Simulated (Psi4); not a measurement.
# UCCSD/3-21G (sweep point 2) run of SiH3Se (SMILES [SiH2][SeH])

Aim: the vertical electron affinity of SiH3Se at UCCSD/3-21G (sweep point 2), from 2 runs. 

The calculation is run with Psi4 1.11.

**1. The molecule**

The species is SiH3Se (5 atoms), meant as a doublet with charge 0. SMILES: `[SiH2][SeH]`. The shape is that of a PBE0-D4/def2-TZVP optimisation. This is one conformer, not always the lowest.

Bond lengths: Si1–Se2 2.272 Å, Si1–H3 1.492 Å, Si1–H4 1.489 Å, Se2–H5 1.469 Å. Angles: Si1–Se2–H5 93.1°, Se2–Si1–H3 111.1°, Se2–Si1–H4 104.9°, H3–Si1–H4 110.2°.

**2. The energy at UCCSD/3-21G (sweep point 2)**

The input, calc.inp:

```
memory 1600 mb

molecule mol {
  0 2
  Si     0.060900    -0.791800     0.205800
  Se     0.776600     1.182400    -0.661900
  H     -1.304300    -0.656200     0.791600
  H      0.034200    -1.731400    -0.948800
  H      0.482600     1.923300     0.572000
  symmetry c1
}

set globals {
  basis 3-21G
  reference uhf
  puream true
  scf_type pk
  num_frozen_docc 14
  maxiter 150
}

energy("ccsd")
```

Run with:

```sh
$ psi4 -i calc.inp -o calc.out -n 1
```

calc.out:

```text
[...]
  Running in c1 symmetry.
[...]
  Nuclear repulsion =  147.937373273399146
[...]
  Multiplicity = 2
[...]
  Nalpha       = 26
  Nbeta        = 25
[...]
    Number of basis functions: 41
[...]
   @UHF iter   1: -2677.35155568625350   -2.85594e+00   1.50400e-02 DIIS/ADIIS
[...]
   @UHF iter  14: -2677.57568725071224   -2.72848e-12   7.63863e-09 DIIS
[...]
   @S^2 Observed:                7.546500187E-01
[...]
    Orbital Energies [Eh]
    ---------------------
    Alpha Occupied:
       1A   -457.947165     2A    -68.323738     3A    -60.365809
       4A    -53.868978     5A    -53.868638     6A    -53.867580
       7A     -8.860668     8A     -6.568357     9A     -6.565302
      10A     -6.558592    11A     -6.139414    12A     -4.239169
      13A     -4.232476    14A     -4.231380    15A     -2.540072
      16A     -2.539221    17A     -2.531651    18A     -2.528476
      19A     -2.527100    20A     -0.939717    21A     -0.722987
      22A     -0.537508    23A     -0.486641    24A     -0.446502
      25A     -0.391128    26A     -0.314402
    Alpha Virtual:
[...]
  @UHF Final Energy: -2677.57568725071224
   => Energetics <=
    Nuclear Repulsion Energy =            147.9373732733991460
    One-Electron Energy =               -4027.2479900185394399
    Two-Electron Energy =                1201.7349294944281155
    Total Energy =                      -2677.5756872507117805
  UHF NO Occupations:
  HONO-2 :   24  A 1.9994415
  HONO-1 :   25  A 1.9986985
[...]
 Multipole Moments:
 ------------------------------------------------------------------------------------
     Multipole            Electronic (a.u.)      Nuclear  (a.u.)        Total (a.u.)
 ------------------------------------------------------------------------------------
 L = 1.  Multiply by 2.5417464519 to convert [e a0] to [Debye]
 Dipole X            :          4.5312441           -4.6975780           -0.1663339
 Dipole Y            :          8.0000513           -8.3062350           -0.3061837
 Dipole Z            :         -3.7629147            4.2970596            0.5341448
 Magnitude           :                                                    0.6377508
[...]
      * MP2 total energy                      = -2677.669184384205892
[...]
      * CCSD total energy                     = -2677.696139697761282
[...]
```

Wall time 6.9 s (1 thread of Intel Xeon Platinum 8488C (Sapphire Rapids), shared host); peak memory 0.2 GiB.

**3. The singlet anion at the same level**

The input, h3sesi.dat:

```
memory 1600 mb

molecule mol {
  -1 1
  Si     0.060900    -0.791800     0.205800
  Se     0.776600     1.182400    -0.661900
  H     -1.304300    -0.656200     0.791600
  H      0.034200    -1.731400    -0.948800
  H      0.482600     1.923300     0.572000
  symmetry c1
}

set basis 3-21G
set puream true
set scf_type pk
set num_frozen_docc 14

result, w = energy('ccsd', return_wfn=True)
```

Run with:

```sh
$ psi4 h3sesi.dat h3sesi.out -n 1
```

h3sesi.out:

```text
[...]
  Running in c1 symmetry.
[...]
  Nuclear repulsion =  147.937373273399146
[...]
  Multiplicity = 1
[...]
  Nalpha       = 26
  Nbeta        = 26
[...]
    Number of basis functions: 41
[...]
   @RHF iter   1: -2677.33078729346880   -2.83517e+00   1.55032e-02 DIIS/ADIIS
[...]
   @RHF iter  11: -2677.57546977494621    9.09495e-13   1.68472e-09 DIIS
[...]
    Orbital Energies [Eh]
    ---------------------
    Doubly Occupied:
       1A   -457.732417     2A    -68.044266     3A    -60.151418
       4A    -53.654763     5A    -53.654125     6A    -53.653123
       7A     -8.646247     8A     -6.355124     9A     -6.350881
      10A     -6.344124    11A     -5.856958    12A     -3.952587
      13A     -3.951260    14A     -3.948017    15A     -2.326779
      16A     -2.325378    17A     -2.318543    18A     -2.313770
      19A     -2.312787    20A     -0.721670    21A     -0.465930
      22A     -0.321839    23A     -0.259573    24A     -0.218971
      25A     -0.170917    26A     -0.024575
[...]
  @RHF Final Energy: -2677.57546977494621
   => Energetics <=
    Nuclear Repulsion Energy =            147.9373732733991460
    One-Electron Energy =               -4038.8735978772429007
    Two-Electron Energy =                1213.3607548288969156
    Total Energy =                      -2677.5754697749466686
[...]
 Multipole Moments:
 ------------------------------------------------------------------------------------
     Multipole            Electronic (a.u.)      Nuclear  (a.u.)        Total (a.u.)
 ------------------------------------------------------------------------------------
 L = 1.  Multiply by 2.5417464519 to convert [e a0] to [Debye]
 Dipole X            :          4.8544194           -4.6975780            0.1568413
 Dipole Y            :         10.1442789           -8.3062350            1.8380439
 Dipole Z            :         -5.2129128            4.2970596           -0.9158532
 Magnitude           :                                                    2.0595611
[...]
      * MP2 total energy                      = -2677.673156009288959
[...]
      * CCSD total energy                     = -2677.700432146818457
[...]
```

Run time: 6.3 s. Hardware: 1 thread of Intel Xeon Platinum 8488C (Sapphire Rapids), shared host; peak memory 0.2 GiB.

**4. Summary of results**

At UCCSD/3-21G (sweep point 2), 14 core orbitals frozen:

| quantity | value |
| --- | --- |
| doublet SiH3Se: total energy | -2677.69614 Eh |
| doublet SiH3Se: HOMO energy (Hartree–Fock orbitals) (highest over α and β) | -8.56 eV |
| doublet SiH3Se: LUMO energy (Hartree–Fock orbitals) (lowest over α and β) | 0.66 eV |
| doublet SiH3Se: correlation energy (14 core orbitals frozen) | -120.5 mEh |
| doublet SiH3Se: ⟨S²⟩ of the reference determinant | 0.755 |
| doublet SiH3Se: T1 diagnostic | 0.018 |
| singlet anion: total energy | -2677.70043 Eh |
| singlet anion: HOMO energy (Hartree–Fock orbitals) | -0.67 eV |
| singlet anion: LUMO energy (Hartree–Fock orbitals) | 9.32 eV |
| singlet anion: HOMO–LUMO gap (to an unbound level, set by the basis) | 9.99 eV |
| singlet anion: correlation energy (14 core orbitals frozen) | -125.0 mEh |
| singlet anion: T1 diagnostic | 0.006 |
| vertical electron affinity (to the singlet anion) | 0.117 eV |

**Reading.** At fixed nuclei the extra electron is bound by 0.12 eV (2.7 kcal/mol). The basis has no diffuse functions, so the error can pass this value.
